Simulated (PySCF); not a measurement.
# CdN (quartet): the SCF solver's settings

Do solver options change the result for CdN (quartet), or only the number of cycles?

The runs use PySCF 2.14.0; each script names its method and basis.

5 further runs of the same task are left out: 1 for a known fault of the program, 4 that didn't finish.

### Step 1. Where the work starts

CdN (quartet): 2 atoms, charge 0, spin multiplicity 4.

Bond lengths: Cd1–N2 1.952 Å.

### Step 2. The base run

File input.py:

```python
from pyscf import gto, scf, mcscf, mrpt

mol = gto.M(
    atom='Cd 0 0 0; N 0 0 1.952',
    basis='crenbl',
    ecp={'Cd': 'crenbl', 'N': 'crenbl'},
    charge=0,
    spin=3,
    verbose=4,
)
mf = scf.ROHF(mol)
mf.kernel()
mc = mcscf.CASSCF(mf, 4, 3)
mc.kernel()
mc.analyze()
mrpt.NEVPT(mc).kernel()
mf.dip_moment()
print('orbital energies (hartree):', mf.mo_energy[..., max(0, mol.nelec[1]-3):mol.nelec[0]+3].round(4))
```

Started as:

```bash
OMP_NUM_THREADS=1 python input.py
```

Its log is not repeated here.

Base result: E(SCF) = -175.488360 Eh, E(CAS) − E(SCF) = 0.00000 Eh, NEVPT2 = -0.30551 Eh, μ = 2.33 D (of the SCF density).

The bond length is a typed value, not an optimised one. The quartet is typed in the script; nothing here shows that it is the ground state.

### Step 3. Initial guess hcore

Edit 1 changes initial guess: minao → hcore.

input.py: that of step 2 with these lines changed.

```diff
@@ -11,2 +11,3 @@
 mf = scf.ROHF(mol)
+mf.init_guess = 'hcore'
 mf.kernel()
```

Started as:

```bash
OMP_NUM_THREADS=1 python input.py
```

The program printed:

```text
[lines on the frontier levels of each cycle are left out]
PySCF version 2.14.0

[INPUT] verbose = 4
[INPUT] num. atoms = 2
[INPUT] num. electrons = 25
[INPUT] charge = 0
[INPUT] spin (= nelec alpha-beta = 2S) = 3
[INPUT] symmetry False subgroup None
[INPUT] Mole.unit = angstrom
[INPUT] Symbol           X                Y                Z      unit          X                Y                Z       unit  Magmom
[INPUT]  1 Cd     0.000000000000   0.000000000000   0.000000000000 AA    0.000000000000   0.000000000000   0.000000000000 Bohr   0.0
[INPUT]  2 N      0.000000000000   0.000000000000   1.952000000000 AA    0.000000000000   0.000000000000   3.688745395151 Bohr   0.0

nuclear repulsion = 27.1094882643443
number of shells = 22
number of NR pGTOs = 56
number of NR cGTOs = 56
basis = crenbl
ecp = {'Cd': 'crenbl', 'N': 'crenbl'}

******** <class 'pyscf.scf.rohf.ROHF'> ********
method = ROHF
initial guess = hcore
damping factor = 0
level_shift factor = 0
DIIS = <class 'pyscf.scf.diis.CDIIS'>
diis_start_cycle = 1
diis_space = 8
diis_damp = 0
SCF conv_tol = 1e-09
SCF conv_tol_grad = None
SCF max_cycles = 50
direct_scf = True
direct_scf_tol = 1e-13
num. doubly occ = 11  num. singly occ = 3
Set gradient conv threshold to 3.16228e-05
Initial guess from hcore.
init E= -126.936402567348

cycle= 1 E= -63.9968903459263  delta_E= 62.9  |g|= 12.4  |ddm|= 55.9

cycle= 2 E= -127.884638111842  delta_E= -63.9  |g|= 16.2  |ddm|= 53.6

cycle= 3 E= -159.84202104173  delta_E=  -32  |g|= 9.15  |ddm|= 19.2

cycle= 4 E= -167.667398077391  delta_E= -7.83  |g|= 5.69  |ddm|= 16.2

cycle= 5 E= -174.099644468313  delta_E= -6.43  |g|=  1.5  |ddm|= 24.1

cycle= 6 E= -173.177515823604  delta_E= 0.922  |g|= 1.63  |ddm|=   30
cycle= 7 E= -175.385158244644  delta_E= -2.21  |g|= 0.387  |ddm|= 1.93
cycle= 8 E= -175.42082096207  delta_E= -0.0357  |g|= 0.225  |ddm|= 0.618
cycle= 9 E= -175.440246892228  delta_E= -0.0194  |g|= 0.0681  |ddm|= 0.442
cycle= 10 E= -175.442793101676  delta_E= -0.00255  |g|= 0.0242  |ddm|= 0.235
cycle= 11 E= -175.443375033569  delta_E= -0.000582  |g|= 0.01  |ddm|= 0.0837
cycle= 12 E= -175.443470145066  delta_E= -9.51e-05  |g|= 0.00287  |ddm|= 0.0233
cycle= 13 E= -175.443478693221  delta_E= -8.55e-06  |g|= 0.000675  |ddm|= 0.0091
cycle= 14 E= -175.443479392148  delta_E= -6.99e-07  |g|= 0.000382  |ddm|= 0.00263
cycle= 15 E= -175.44347956097  delta_E= -1.69e-07  |g|= 0.000122  |ddm|= 0.000941
cycle= 16 E= -175.44347957968  delta_E= -1.87e-08  |g|= 3.47e-05  |ddm|= 0.000353
cycle= 17 E= -175.443479581271  delta_E= -1.59e-09  |g|= 1.23e-05  |ddm|= 0.000113
cycle= 18 E= -175.443479581478  delta_E= -2.07e-10  |g|= 3.56e-06  |ddm|= 4.58e-05
Extra cycle  E= -175.443479581487  delta_E= -9.15e-12  |g|= 1.88e-06  |ddm|= 8.96e-06
converged SCF energy = -175.443479581487

******** <class 'pyscf.mcscf.mc1step.CASSCF'> ********
CAS (3e+0e, 4o), ncore = 11, nvir = 41
max_cycle_macro = 50
max_cycle_micro = 4
conv_tol = 1e-07
conv_tol_grad = None
orbital rotation max_stepsize = 0.02
orbital rotation threshold for CI restart = 0.01
augmented hessian ah_max_cycle = 30
augmented hessian ah_conv_tol = 1e-12
augmented hessian ah_linear dependence = 1e-14
augmented hessian ah_level shift = 1e-08
augmented hessian ah_start_tol = 2.5
augmented hessian ah_start_cycle = 3
augmented hessian ah_grad_trust_region = 3
kf_trust_region = 3
kf_interval = 4
ci_response_space = 4
ci_grad_trust_region = 3
with_dep4 0
natorb = False
canonicalization = True
sorting_mo_energy = False
ao2mo_level = 2
internal_rotation = False
******** <class 'pyscf.fci.direct_spin1.FCISolver'> ********
max. cycles = 50
conv_tol = 1e-08
davidson only = False
linear dependence = 1e-12
level shift = 0.001
max iter space = 12
nroots = 1
pspace_size = 400
spin = None
CASCI E = -175.443479581488  S^2 = 3.7500000
Set conv_tol_grad to 0.000316228
macro iter   1 (  1 JK    1 micro), CASSCF E = -175.443479581488  dE =  0.00000000e+00  S^2 = 3.7500000
               |grad[o]|=1.69e-06  |grad[c]|=4.89e-15  |ddm|=    0  |maxRot[o]|=    0
1-step CASSCF converged in   1 macro (  1 JK   1 micro) steps
CASSCF canonicalization
Density matrix diagonal elements [1.00000000e+00 1.00000000e+00 1.00000000e+00 3.30894208e-12]
CASSCF energy = -175.443479581488
CASCI E = -175.443479581488  E(CI) = -2.19269322452638  S^2 = 3.7500000
Natural occ [ 1.00000000e+00  1.00000000e+00  1.00000000e+00 -6.69810504e-31]
Natural orbital (expansion on meta-Lowdin AOs) in CAS space
               #1        #2        #3        #4
0 Cd 4s          0.00000  -0.00837  -0.01899   0.00000
0 Cd 5s          0.00000  -0.56427  -0.70377  -0.00000
0 Cd 6s         -0.00000  -0.07003   0.02454  -0.00000
0 Cd 7s         -0.00000  -0.00037   0.04210  -0.00000
0 Cd 8s         -0.00000   0.01307   0.05876   0.00000
0 Cd 4px        -0.00000   0.01491   0.00456   0.00000
0 Cd 4py        -0.01955  -0.00000   0.00000  -0.03873
0 Cd 4pz         0.00212  -0.00000   0.00000   0.00421
0 Cd 5px         0.00000   0.02933  -0.00116  -0.00000
0 Cd 5py        -0.02038  -0.00000   0.00000   0.01015
0 Cd 5pz        -0.00221   0.00000  -0.00000   0.00110
0 Cd 6px        -0.00000   0.08267  -0.02486   0.00000
0 Cd 6py        -0.11047   0.00000   0.00000  -0.90416
0 Cd 6pz         0.01200   0.00000   0.00000   0.09825
0 Cd 7px        -0.00000   0.31923   0.12030  -0.00000
0 Cd 7py        -0.01063  -0.00000   0.00000   0.33759
0 Cd 7pz         0.00115  -0.00000   0.00000  -0.03668
0 Cd 8px         0.00000  -0.05426   0.01808  -0.00000
0 Cd 8py         0.01146   0.00000  -0.00000  -0.18340
0 Cd 8pz         0.00125  -0.00000   0.00000  -0.01993
0 Cd 4dxy       -0.00636   0.00000  -0.00000   0.00279
0 Cd 4dyz       -0.00000   0.04871  -0.00954   0.00000
0 Cd 4dz^2       0.05854   0.00000  -0.00000  -0.02570
0 Cd 4dxz       -0.00000  -0.00023  -0.00137   0.00000
0 Cd 4dx2-y2     0.00000  -0.00004  -0.00041  -0.00000
0 Cd 5dxy       -0.00928   0.00000  -0.00000   0.00136
0 Cd 5dyz       -0.00000   0.13796  -0.00978  -0.00000
0 Cd 5dz^2       0.08541   0.00000  -0.00000  -0.01255
0 Cd 5dxz       -0.00000  -0.00011  -0.00152   0.00000
0 Cd 5dx2-y2     0.00000   0.00012   0.00047   0.00000
0 Cd 6dxy        0.00098  -0.00000   0.00000  -0.00423
0 Cd 6dyz        0.00000  -0.06200  -0.02592   0.00000
0 Cd 6dz^2      -0.00902  -0.00000   0.00000   0.03892
0 Cd 6dxz       -0.00000   0.00046   0.00161  -0.00000
0 Cd 6dx2-y2     0.00000   0.00006   0.00027   0.00000
0 Cd 7dxy        0.00317  -0.00000   0.00000  -0.00599
0 Cd 7dyz       -0.00000   0.04501   0.02603  -0.00000
0 Cd 7dz^2       0.02917   0.00000  -0.00000  -0.05509
0 Cd 7dxz       -0.00000   0.00033   0.00169  -0.00000
0 Cd 7dx2-y2     0.00000   0.00001  -0.00001  -0.00000
1 N 2s          -0.00000   0.00153   0.28833   0.00000
1 N 3s          -0.00000   0.10073   0.05726  -0.00000
1 N 4s          -0.00000   0.03507   0.04828  -0.00000
1 N 5s          -0.00000   0.02705   0.07460   0.00000
1 N 2px          0.97775   0.00000  -0.00000  -0.09747
1 N 2py         -0.10624   0.00000  -0.00000   0.01059
1 N 2pz         -0.00000   0.71428  -0.62203   0.00000
1 N 3px         -0.08602  -0.00000   0.00000  -0.05704
1 N 3py          0.00935  -0.00000   0.00000   0.00620
1 N 3pz          0.00000  -0.11835  -0.01392   0.00000
1 N 4px         -0.00158   0.00000   0.00000  -0.05683
1 N 4py          0.00017   0.00000   0.00000   0.00617
1 N 4pz          0.00000  -0.00278  -0.00997   0.00000
1 N 5px          0.00601   0.00000  -0.00000   0.01620
1 N 5py         -0.00065   0.00000  -0.00000  -0.00176
1 N 5pz         -0.00000   0.00925   0.00341   0.00000
<mo_coeff-mcscf|mo_coeff-hf>  1      1        1.00000000
<mo_coeff-mcscf|mo_coeff-hf>  2      2        1.00000000
<mo_coeff-mcscf|mo_coeff-hf>  3      3        1.00000000
<mo_coeff-mcscf|mo_coeff-hf>  4      4        1.00000000
<mo_coeff-mcscf|mo_coeff-hf>  5      5        1.00000000
<mo_coeff-mcscf|mo_coeff-hf>  6      6        1.00000000
<mo_coeff-mcscf|mo_coeff-hf>  7      7        1.00000000
<mo_coeff-mcscf|mo_coeff-hf>  8      8        1.00000000
<mo_coeff-mcscf|mo_coeff-hf>  9      9        1.00000000
<mo_coeff-mcscf|mo_coeff-hf>  10     10       1.00000000
<mo_coeff-mcscf|mo_coeff-hf>  11     11       1.00000000
<mo_coeff-mcscf|mo_coeff-hf>  12     12       1.00000000
<mo_coeff-mcscf|mo_coeff-hf>  13     13       1.00000000
<mo_coeff-mcscf|mo_coeff-hf>  14     14       1.00000000
<mo_coeff-mcscf|mo_coeff-hf>  15     15       1.00000000
<mo_coeff-mcscf|mo_coeff-hf>  16     16       1.00000000
<mo_coeff-mcscf|mo_coeff-hf>  17     17       1.00000000
<mo_coeff-mcscf|mo_coeff-hf>  18     18       1.00000000
<mo_coeff-mcscf|mo_coeff-hf>  19     19       1.00000000
<mo_coeff-mcscf|mo_coeff-hf>  20     20       1.00000000
<mo_coeff-mcscf|mo_coeff-hf>  21     21       1.00000000
<mo_coeff-mcscf|mo_coeff-hf>  22     22       1.00000000
<mo_coeff-mcscf|mo_coeff-hf>  23     23       1.00000000
<mo_coeff-mcscf|mo_coeff-hf>  24     24       1.00000000
<mo_coeff-mcscf|mo_coeff-hf>  25     25       1.00000000
<mo_coeff-mcscf|mo_coeff-hf>  26     26       1.00000000
<mo_coeff-mcscf|mo_coeff-hf>  27     27       1.00000000
<mo_coeff-mcscf|mo_coeff-hf>  28     28       1.00000000
<mo_coeff-mcscf|mo_coeff-hf>  29     29       1.00000000
<mo_coeff-mcscf|mo_coeff-hf>  30     30       1.00000000
<mo_coeff-mcscf|mo_coeff-hf>  31     31       1.00000000
<mo_coeff-mcscf|mo_coeff-hf>  32     32       1.00000000
<mo_coeff-mcscf|mo_coeff-hf>  33     33       1.00000000
<mo_coeff-mcscf|mo_coeff-hf>  34     34       1.00000000
<mo_coeff-mcscf|mo_coeff-hf>  35     35       1.00000000
<mo_coeff-mcscf|mo_coeff-hf>  36     36       1.00000000
<mo_coeff-mcscf|mo_coeff-hf>  37     37       1.00000000
<mo_coeff-mcscf|mo_coeff-hf>  38     38       1.00000000
<mo_coeff-mcscf|mo_coeff-hf>  39     39       1.00000000
<mo_coeff-mcscf|mo_coeff-hf>  40     40       1.00000000
<mo_coeff-mcscf|mo_coeff-hf>  41     41       1.00000000
<mo_coeff-mcscf|mo_coeff-hf>  42     42       1.00000000
<mo_coeff-mcscf|mo_coeff-hf>  43     43       1.00000000
<mo_coeff-mcscf|mo_coeff-hf>  44     44       1.00000000
<mo_coeff-mcscf|mo_coeff-hf>  45     45       1.00000000
<mo_coeff-mcscf|mo_coeff-hf>  46     46       1.00000000
<mo_coeff-mcscf|mo_coeff-hf>  47     47       1.00000000
<mo_coeff-mcscf|mo_coeff-hf>  48     48       1.00000000
<mo_coeff-mcscf|mo_coeff-hf>  49     49       1.00000000
<mo_coeff-mcscf|mo_coeff-hf>  50     50       1.00000000
<mo_coeff-mcscf|mo_coeff-hf>  51     51       1.00000000
<mo_coeff-mcscf|mo_coeff-hf>  52     52       1.00000000
<mo_coeff-mcscf|mo_coeff-hf>  53     53       1.00000000
<mo_coeff-mcscf|mo_coeff-hf>  54     54       1.00000000
<mo_coeff-mcscf|mo_coeff-hf>  55     55       1.00000000
<mo_coeff-mcscf|mo_coeff-hf>  56     56       1.00000000
** Largest CI components **
  [alpha occ-orbitals] [beta occ-orbitals]            CI coefficient
  [0 1 2]              []                              0.999999999998
 ** Mulliken pop on meta-lowdin orthogonal AOs  **
 ** Mulliken pop  **
pop of  0 Cd 4s           1.79530
pop of  0 Cd 5s           0.97391
pop of  0 Cd 6s           0.00694
pop of  0 Cd 7s           0.04609
pop of  0 Cd 8s           0.16563
pop of  0 Cd 4px          0.01627
pop of  0 Cd 4py          0.29394
pop of  0 Cd 4pz          0.29502
pop of  0 Cd 5px          0.15169
pop of  0 Cd 5py          1.69713
pop of  0 Cd 5pz          1.69735
pop of  0 Cd 6px          1.77950
pop of  0 Cd 6py          0.01410
pop of  0 Cd 6pz          0.07177
pop of  0 Cd 7px          0.14503
pop of  0 Cd 7py          0.00276
pop of  0 Cd 7pz          0.00262
pop of  0 Cd 8px          0.00623
pop of  0 Cd 8py          0.00393
pop of  0 Cd 8pz          0.00403
pop of  0 Cd 4dxy         0.37923
pop of  0 Cd 4dyz         0.37463
pop of  0 Cd 4dz^2        0.37431
pop of  0 Cd 4dxz         0.37150
pop of  0 Cd 4dx2-y2      1.97497
pop of  0 Cd 5dxy         1.55182
pop of  0 Cd 5dyz         1.48726
pop of  0 Cd 5dz^2        1.54653
pop of  0 Cd 5dxz         1.56909
pop of  0 Cd 5dx2-y2      0.00524
pop of  0 Cd 6dxy         0.02718
pop of  0 Cd 6dyz         0.02067
pop of  0 Cd 6dz^2        0.02734
pop of  0 Cd 6dxz         0.03217
pop of  0 Cd 6dx2-y2      0.00186
pop of  0 Cd 7dxy         0.03686
pop of  0 Cd 7dyz         0.05235
pop of  0 Cd 7dz^2        0.03456
pop of  0 Cd 7dxz         0.02723
pop of  0 Cd 7dx2-y2      0.01792
pop of  1 N 2s            1.83407
pop of  1 N 3s            0.02813
pop of  1 N 4s            0.01210
pop of  1 N 5s            0.05614
pop of  1 N 2px           0.99977
pop of  1 N 2py           1.87631
pop of  1 N 2pz           1.00605
pop of  1 N 3px           0.01605
pop of  1 N 3py           0.04429
pop of  1 N 3pz           0.03698
pop of  1 N 4px           0.00100
pop of  1 N 4py           0.00131
pop of  1 N 4pz           0.00439
pop of  1 N 5px           0.00026
pop of  1 N 5py           0.00054
pop of  1 N 5pz           0.00065
 ** Mulliken atomic charges  **
charge of    0Cd =      0.91803
charge of    1N =     -0.91803
Mulliken spin population analysis on meta-Lowdin AOs:
 ** Mulliken pop on meta-lowdin orthogonal AOs  **
 ** Mulliken pop  **
pop of  0 Cd 4s           0.00043
pop of  0 Cd 5s           0.81369
pop of  0 Cd 6s           0.00551
pop of  0 Cd 7s           0.00177
pop of  0 Cd 8s           0.00362
pop of  0 Cd 4px          0.00024
pop of  0 Cd 4py          0.00038
pop of  0 Cd 4pz          0.00000
pop of  0 Cd 5px          0.00086
pop of  0 Cd 5py          0.00042
pop of  0 Cd 5pz          0.00000
pop of  0 Cd 6px          0.00745
pop of  0 Cd 6py          0.01220
pop of  0 Cd 6pz          0.00014
pop of  0 Cd 7px          0.11638
pop of  0 Cd 7py          0.00011
pop of  0 Cd 7pz          0.00000
pop of  0 Cd 8px          0.00327
pop of  0 Cd 8py          0.00013
pop of  0 Cd 8pz          0.00000
pop of  0 Cd 4dxy         0.00004
pop of  0 Cd 4dyz         0.00246
pop of  0 Cd 4dz^2        0.00343
pop of  0 Cd 4dxz         0.00000
pop of  0 Cd 4dx2-y2      0.00000
pop of  0 Cd 5dxy         0.00009
pop of  0 Cd 5dyz         0.01913
pop of  0 Cd 5dz^2        0.00730
pop of  0 Cd 5dxz         0.00000
pop of  0 Cd 5dx2-y2      0.00000
pop of  0 Cd 6dxy         0.00000
pop of  0 Cd 6dyz         0.00452
pop of  0 Cd 6dz^2        0.00008
pop of  0 Cd 6dxz         0.00000
pop of  0 Cd 6dx2-y2      0.00000
pop of  0 Cd 7dxy         0.00001
pop of  0 Cd 7dyz         0.00270
pop of  0 Cd 7dz^2        0.00085
pop of  0 Cd 7dxz         0.00000
pop of  0 Cd 7dx2-y2      0.00000
pop of  1 N 2s            0.08314
pop of  1 N 3s            0.01343
pop of  1 N 4s            0.00356
pop of  1 N 5s            0.00630
pop of  1 N 2px           0.95599
pop of  1 N 2py           0.01129
pop of  1 N 2pz           0.89712
pop of  1 N 3px           0.00740
pop of  1 N 3py           0.00009
pop of  1 N 3pz           0.01420
pop of  1 N 4px           0.00000
pop of  1 N 4py           0.00000
pop of  1 N 4pz           0.00011
pop of  1 N 5px           0.00004
pop of  1 N 5py           0.00000
pop of  1 N 5pz           0.00010
 ** Mulliken atomic charges  **
charge of    0Cd =     18.99275
charge of    1N =      3.00725
spop of 0 Cd 4s         0.00043
spop of 0 Cd 5s         0.81369
spop of 0 Cd 6s         0.00551
spop of 0 Cd 7s         0.00177
spop of 0 Cd 8s         0.00362
spop of 0 Cd 4px        0.00024
spop of 0 Cd 4py        0.00038
spop of 0 Cd 4pz        0.00000
spop of 0 Cd 5px        0.00086
spop of 0 Cd 5py        0.00042
spop of 0 Cd 5pz        0.00000
spop of 0 Cd 6px        0.00745
spop of 0 Cd 6py        0.01220
spop of 0 Cd 6pz        0.00014
spop of 0 Cd 7px        0.11638
spop of 0 Cd 7py        0.00011
spop of 0 Cd 7pz        0.00000
spop of 0 Cd 8px        0.00327
spop of 0 Cd 8py        0.00013
spop of 0 Cd 8pz        0.00000
spop of 0 Cd 4dxy       0.00004
spop of 0 Cd 4dyz       0.00246
spop of 0 Cd 4dz^2      0.00343
spop of 0 Cd 4dxz       0.00000
spop of 0 Cd 4dx2-y2    0.00000
spop of 0 Cd 5dxy       0.00009
spop of 0 Cd 5dyz       0.01913
spop of 0 Cd 5dz^2      0.00730
spop of 0 Cd 5dxz       0.00000
spop of 0 Cd 5dx2-y2    0.00000
spop of 0 Cd 6dxy       0.00000
spop of 0 Cd 6dyz       0.00452
spop of 0 Cd 6dz^2      0.00008
spop of 0 Cd 6dxz       0.00000
spop of 0 Cd 6dx2-y2    0.00000
spop of 0 Cd 7dxy       0.00001
spop of 0 Cd 7dyz       0.00270
spop of 0 Cd 7dz^2      0.00085
spop of 0 Cd 7dxz       0.00000
spop of 0 Cd 7dx2-y2    0.00000
spop of 1 N 2s          0.08314
spop of 1 N 3s          0.01343
spop of 1 N 4s          0.00356
spop of 1 N 5s          0.00630
spop of 1 N 2px         0.95599
spop of 1 N 2py         0.01129
spop of 1 N 2pz         0.89712
spop of 1 N 3px         0.00740
spop of 1 N 3py         0.00009
spop of 1 N 3pz         0.01420
spop of 1 N 4px         0.00000
spop of 1 N 4py         0.00000
spop of 1 N 4pz         0.00011
spop of 1 N 5px         0.00004
spop of 1 N 5py         0.00000
spop of 1 N 5pz         0.00010
Mulliken atomic spins:
spin of  0Cd =      1.00725
spin of  1N =      1.99275

******** <class 'pyscf.mrpt.nevpt2.NEVPT'> ********
NEVPT2 (3e+0e, 4o), ncore = 11, nvir = 41
root = 0

WARN: Active orbitals [3] (occs = [-6.69810504e-31]) are canonicalized with external orbitals

Natural occ [ 1.00000000e+00  1.00000000e+00  1.00000000e+00 -6.69810504e-31]
Natural orbital (expansion on meta-Lowdin AOs) in CAS space
               #1        #2        #3        #4
0 Cd 4s          0.00000  -0.00837  -0.01899  -0.00000
0 Cd 5s          0.00000  -0.56427  -0.70377   0.00000
0 Cd 6s         -0.00000  -0.07003   0.02454   0.00000
0 Cd 7s         -0.00000  -0.00037   0.04210   0.00000
0 Cd 8s         -0.00000   0.01307   0.05876  -0.00000
0 Cd 4px        -0.00000   0.01491   0.00456  -0.00000
0 Cd 4py        -0.01955  -0.00000   0.00000  -0.03873
0 Cd 4pz         0.00212  -0.00000   0.00000   0.00421
0 Cd 5px         0.00000   0.02933  -0.00116   0.00000
0 Cd 5py        -0.02038  -0.00000   0.00000   0.01015
0 Cd 5pz        -0.00221   0.00000  -0.00000   0.00110
0 Cd 6px        -0.00000   0.08267  -0.02486  -0.00000
0 Cd 6py        -0.11047   0.00000   0.00000  -0.90416
0 Cd 6pz         0.01200   0.00000   0.00000   0.09825
0 Cd 7px        -0.00000   0.31923   0.12030  -0.00000
0 Cd 7py        -0.01063  -0.00000   0.00000   0.33759
0 Cd 7pz         0.00115  -0.00000   0.00000  -0.03668
0 Cd 8px         0.00000  -0.05426   0.01808   0.00000
0 Cd 8py         0.01146   0.00000  -0.00000  -0.18340
0 Cd 8pz         0.00125  -0.00000   0.00000  -0.01993
0 Cd 4dxy       -0.00636   0.00000  -0.00000   0.00279
0 Cd 4dyz       -0.00000   0.04871  -0.00954  -0.00000
0 Cd 4dz^2       0.05854   0.00000  -0.00000  -0.02570
0 Cd 4dxz       -0.00000  -0.00023  -0.00137   0.00000
0 Cd 4dx2-y2     0.00000  -0.00004  -0.00041  -0.00000
0 Cd 5dxy       -0.00928   0.00000  -0.00000   0.00136
0 Cd 5dyz       -0.00000   0.13796  -0.00978  -0.00000
0 Cd 5dz^2       0.08541   0.00000  -0.00000  -0.01255
0 Cd 5dxz       -0.00000  -0.00011  -0.00152   0.00000
0 Cd 5dx2-y2     0.00000   0.00012   0.00047   0.00000
0 Cd 6dxy        0.00098  -0.00000   0.00000  -0.00423
0 Cd 6dyz        0.00000  -0.06200  -0.02592   0.00000
0 Cd 6dz^2      -0.00902  -0.00000   0.00000   0.03892
0 Cd 6dxz       -0.00000   0.00046   0.00161  -0.00000
0 Cd 6dx2-y2     0.00000   0.00006   0.00027   0.00000
0 Cd 7dxy        0.00317  -0.00000   0.00000  -0.00599
0 Cd 7dyz       -0.00000   0.04501   0.02603   0.00000
0 Cd 7dz^2       0.02917   0.00000  -0.00000  -0.05509
0 Cd 7dxz       -0.00000   0.00033   0.00169  -0.00000
0 Cd 7dx2-y2     0.00000   0.00001  -0.00001  -0.00000
1 N 2s          -0.00000   0.00153   0.28833  -0.00000
1 N 3s          -0.00000   0.10073   0.05726  -0.00000
1 N 4s          -0.00000   0.03507   0.04828   0.00000
1 N 5s          -0.00000   0.02705   0.07460   0.00000
1 N 2px          0.97775   0.00000  -0.00000  -0.09747
1 N 2py         -0.10624   0.00000  -0.00000   0.01059
1 N 2pz         -0.00000   0.71428  -0.62203  -0.00000
1 N 3px         -0.08602  -0.00000   0.00000  -0.05704
1 N 3py          0.00935  -0.00000   0.00000   0.00620
1 N 3pz          0.00000  -0.11835  -0.01392  -0.00000
1 N 4px         -0.00158   0.00000   0.00000  -0.05683
1 N 4py          0.00017   0.00000   0.00000   0.00617
1 N 4pz          0.00000  -0.00278  -0.00997  -0.00000
1 N 5px          0.00601   0.00000  -0.00000   0.01620
1 N 5py         -0.00065   0.00000  -0.00000  -0.00176
1 N 5pz         -0.00000   0.00925   0.00341   0.00000
<CAS-nat-orb|mo-hf>  12     13       1.00000000
<CAS-nat-orb|mo-hf>  13     14       1.00000000
<CAS-nat-orb|mo-hf>  14     12       1.00000000
<CAS-nat-orb|mo-hf>  15     15       1.00000000
Sr    (-1)',   E = -0.00053578273407
Si    (+1)',   E = -0.00061084552754
Sijrs (0)  ,   E = -0.22301058943807
Sijr  (+1) ,   E = -0.01184916360488
Srsi  (-1) ,   E = -0.04266300835646
Srs   (-2) ,   E = -0.00338785801277
Sij   (+2) ,   E = -0.00030850636910
Sir   (0)' ,   E = -0.01186730189879
Nevpt2 Energy = -0.294233055941688
Dipole moment(X, Y, Z, Debye):  0.00000,  0.00000, -2.73649
orbital energies (hartree): [-0.7817 -0.7429 -0.3463 -0.2123 -0.1245 -0.0972  0.0584  0.061   0.1101]
```

Run time: 3 s. Hardware: 1 thread of Arm Neoverse N1, shared host.

Outcome: E(SCF) = -175.443480 Eh (+1.2213 eV from the base), 18 cycles, E(CAS) − E(SCF) = 0.00000 Eh, NEVPT2 = -0.29423 Eh, μ = 2.74 D (of the SCF density).

Natural occupations of the active orbitals: 1.00, 1.00, 1.00, 0.00. All lie within 0.1 of a whole number.

(Part 1 of 4 ends here.)
